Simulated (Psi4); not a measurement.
**GeH2S (SMILES [SH][GeH]) at OMP2/cc-pVTZ (density fitting for correlation)**

What is the vertical singlet–triplet gap of GeH2S at OMP2/cc-pVTZ (density fitting for correlation)? 

Program for the calculation: Psi4 1.11.

1 further run of the same task is left out (it didn't finish).

## 1. The system as given

The species is GeH2S (4 atoms), meant as a singlet with charge 0. SMILES: `[SH][GeH]`. Geometry: relaxed at PBE0-D4/def2-TZVP.

Bond lengths: S1–Ge2 2.225 Å, S1–H3 1.342 Å, Ge2–H4 1.595 Å. Angles: S1–Ge2–H4 93.7°, Ge2–S1–H3 100.2°.

## 2. The energy at OMP2/cc-pVTZ (density fitting for correlation)

Contents of job.inp:

```
memory 1.6 GB

molecule {
  S     -0.443300    -1.201800     0.271700
  Ge    -0.841700     0.737900    -0.743600
  H      0.779200    -0.962100     0.771200
  H      0.561200     1.365900    -0.319400
  symmetry c1
}

set reference rhf
set puream true
set e_convergence 1e-09
set d_convergence 1e-08
set scf_type pk
set num_frozen_docc 14

result = energy('omp2/cc-pVTZ')
print_variables()
```

On the command line:

```
$ psi4 -n 1 job.inp job.out
```

job.out:

```text
[...]
  Running in c1 symmetry.
[...]
  Nuclear repulsion =  147.947927550731919
[...]
  Multiplicity = 1
[...]
  Nalpha       = 25
  Nbeta        = 25
[...]
    Number of basis functions: 105
[...]
   @RHF iter   1: -2472.88927446371736   -3.23188e+00   1.90915e-02 DIIS/ADIIS
[...]
   @RHF iter  13: -2474.12144710946222   -6.82121e-12   4.89140e-09 DIIS
[...]
    Orbital Energies [Eh]
    ---------------------
    Doubly Occupied:
       1A   -405.252362     2A    -91.956834     3A    -52.158137
       4A    -46.245401     5A    -46.244019     6A    -46.243247
       7A     -8.959897     8A     -7.201124     9A     -6.640912
      10A     -6.639850    11A     -6.639524    12A     -5.177175
      13A     -5.172438    14A     -5.168933    15A     -1.653216
      16A     -1.651331    17A     -1.646502    18A     -1.643422
      19A     -1.639797    20A     -0.964414    21A     -0.657603
      22A     -0.549681    23A     -0.418222    24A     -0.390210
      25A     -0.347553
[...]
  @RHF Final Energy: -2474.12144710946222
   => Energetics <=
    Nuclear Repulsion Energy =            147.9479275507319187
    One-Electron Energy =               -3741.6151437640714903
    Two-Electron Energy =                1119.5457691038770918
    Total Energy =                      -2474.1214471094626788
[...]
 Multipole Moments:
 ------------------------------------------------------------------------------------
     Multipole            Electronic (a.u.)      Nuclear  (a.u.)        Total (a.u.)
 ------------------------------------------------------------------------------------
 L = 1.  Multiply by 2.5417464519 to convert [e a0] to [Debye]
 Dipole X            :         -3.6332308            3.9383739            0.3051431
 Dipole Y            :          5.8092628           -5.4256735            0.3835893
 Dipole Z            :         -4.2399674            4.2278567           -0.0121107
 Magnitude           :                                                    0.4903057
[...]
	Warning: cc_lambda option is changed to TRUE
	For this residual convergence, default PCG convergence is:     1.00e-07
[...]
	DF-MP2 Total Energy (a.u.)         : -2474.47224857561559
[...]
	DF-MP2 Total Energy (a.u.)         : -2474.48019823320374
[...]
	DF-OMP2 Total Energy (a.u.)        : -2474.48019823320419
[...]
```

Run time: 51 s. Hardware: 1 thread of Intel Xeon 6975P-C (Granite Rapids), shared host; peak memory 1.2 GiB.

## 3. The triplet

Contents of calc.dat:

```
memory 1600 MB

molecule {
  0 3
  S
  Ge 1 2.225307
  H 1 1.342186 2 100.20639
  H 2 1.594509 1 93.69268 3 -0.00306
  symmetry c1
}

set {
  reference       uhf
  puream          true
  e_convergence   1e-09
  d_convergence   1e-08
  scf_type        pk
  num_frozen_docc 14
  maxiter         200
}

e_tot = energy("omp2/cc-pVTZ")
print_variables()
```

On the command line:

```
$ psi4 -n 1 calc.dat calc.out
```

calc.out:

```text
[...]
  Running in c1 symmetry.
[...]
  Nuclear repulsion =  147.947943402871346
[...]
  Multiplicity = 3
[...]
  Nalpha       = 26
  Nbeta        = 24
[...]
    Number of basis functions: 105
[...]
   @UHF iter   1: -2472.71158271549393   -3.05419e+00   1.92913e-02 DIIS/ADIIS
[...]
   @UHF iter  18: -2474.06415345529695   -6.82121e-12   5.82802e-09 DIIS
[...]
   @S^2 Observed:                2.008338282E+00
[...]
    Orbital Energies [Eh]
    ---------------------
    Alpha Occupied:
       1A   -405.265491     2A    -91.951252     3A    -52.170218
       4A    -46.258761     5A    -46.257439     6A    -46.256057
       7A     -8.954518     8A     -7.217162     9A     -6.636090
      10A     -6.635231    11A     -6.634464    12A     -5.193213
      13A     -5.191282    14A     -5.186812    15A     -1.664052
      16A     -1.662368    17A     -1.661755    18A     -1.660429
      19A     -1.659753    20A     -0.968811    21A     -0.711875
      22A     -0.555306    23A     -0.436980    24A     -0.418174
      25A     -0.413606    26A     -0.280445
    Alpha Virtual:
[...]
  @UHF Final Energy: -2474.06415345529695
   => Energetics <=
    Nuclear Repulsion Energy =            147.9479434028713456
    One-Electron Energy =               -3741.2225422290730421
    Two-Electron Energy =                1119.2104453709043810
    Total Energy =                      -2474.0641534552974008
  UHF NO Occupations:
  HONO-2 :   24  A 1.9978717
  HONO-1 :   25  A 1.0000000
[...]
 Multipole Moments:
 ------------------------------------------------------------------------------------
     Multipole            Electronic (a.u.)      Nuclear  (a.u.)        Total (a.u.)
 ------------------------------------------------------------------------------------
 L = 1.  Multiply by 2.5417464519 to convert [e a0] to [Debye]
 Dipole X            :         -0.0000900            0.0000856           -0.0000044
 Dipole Y            :         -2.7738935            2.9332954            0.1594019
 Dipole Z            :          7.9284921           -7.3633730            0.5651191
 Magnitude           :                                                    0.5871700
[...]
	Warning: cc_lambda option is changed to TRUE
	For this residual convergence, default PCG convergence is:     1.00e-07
[...]
	DF-SCS-MP2 Total Energy (a.u.)     : -2474.38324746225317
	DF-SOS-MP2 Total Energy (a.u.)     : -2474.37842696719645
[...]
	DF-SCS-OMP2 Total Energy (a.u.)    : -2474.38924743421103
	DF-SOS-OMP2 Total Energy (a.u.)    : -2474.35824943397847
	DF-SCS(N)-OMP2 Total Energy (a.u.) : -2474.22052713264020
[...]
	DF-OMP2 Total Energy (a.u.)        : -2474.40101147768019
[...]
```

Wall time 2.1 min (1 thread of Intel Xeon 6975P-C (Granite Rapids), shared host); peak memory 1.2 GiB.

## 4. Summary of results

At OMP2/cc-pVTZ (density fitting for correlation), 14 core orbitals frozen:

```
                                                           quantity           value
                                              singlet: total energy  -2474.48020 Eh
                       singlet: HOMO energy (Hartree–Fock orbitals)        -9.46 eV
                       singlet: LUMO energy (Hartree–Fock orbitals)         0.38 eV
                     singlet: HOMO–LUMO gap (Hartree–Fock orbitals)         9.84 eV
              singlet: correlation energy (14 core orbitals frozen)      -358.8 mEh
                                              triplet: total energy  -2474.40101 Eh
triplet: HOMO energy (Hartree–Fock orbitals) (highest over α and β)        -7.63 eV
 triplet: LUMO energy (Hartree–Fock orbitals) (lowest over α and β)        -0.81 eV
              triplet: correlation energy (14 core orbitals frozen)      -336.9 mEh
                         triplet: ⟨S²⟩ of the reference determinant           2.008
                   vertical energy of the triplet above the singlet        2.155 eV
```

At this shape the triplet lies 2.15 eV (208 kJ/mol) above the singlet.
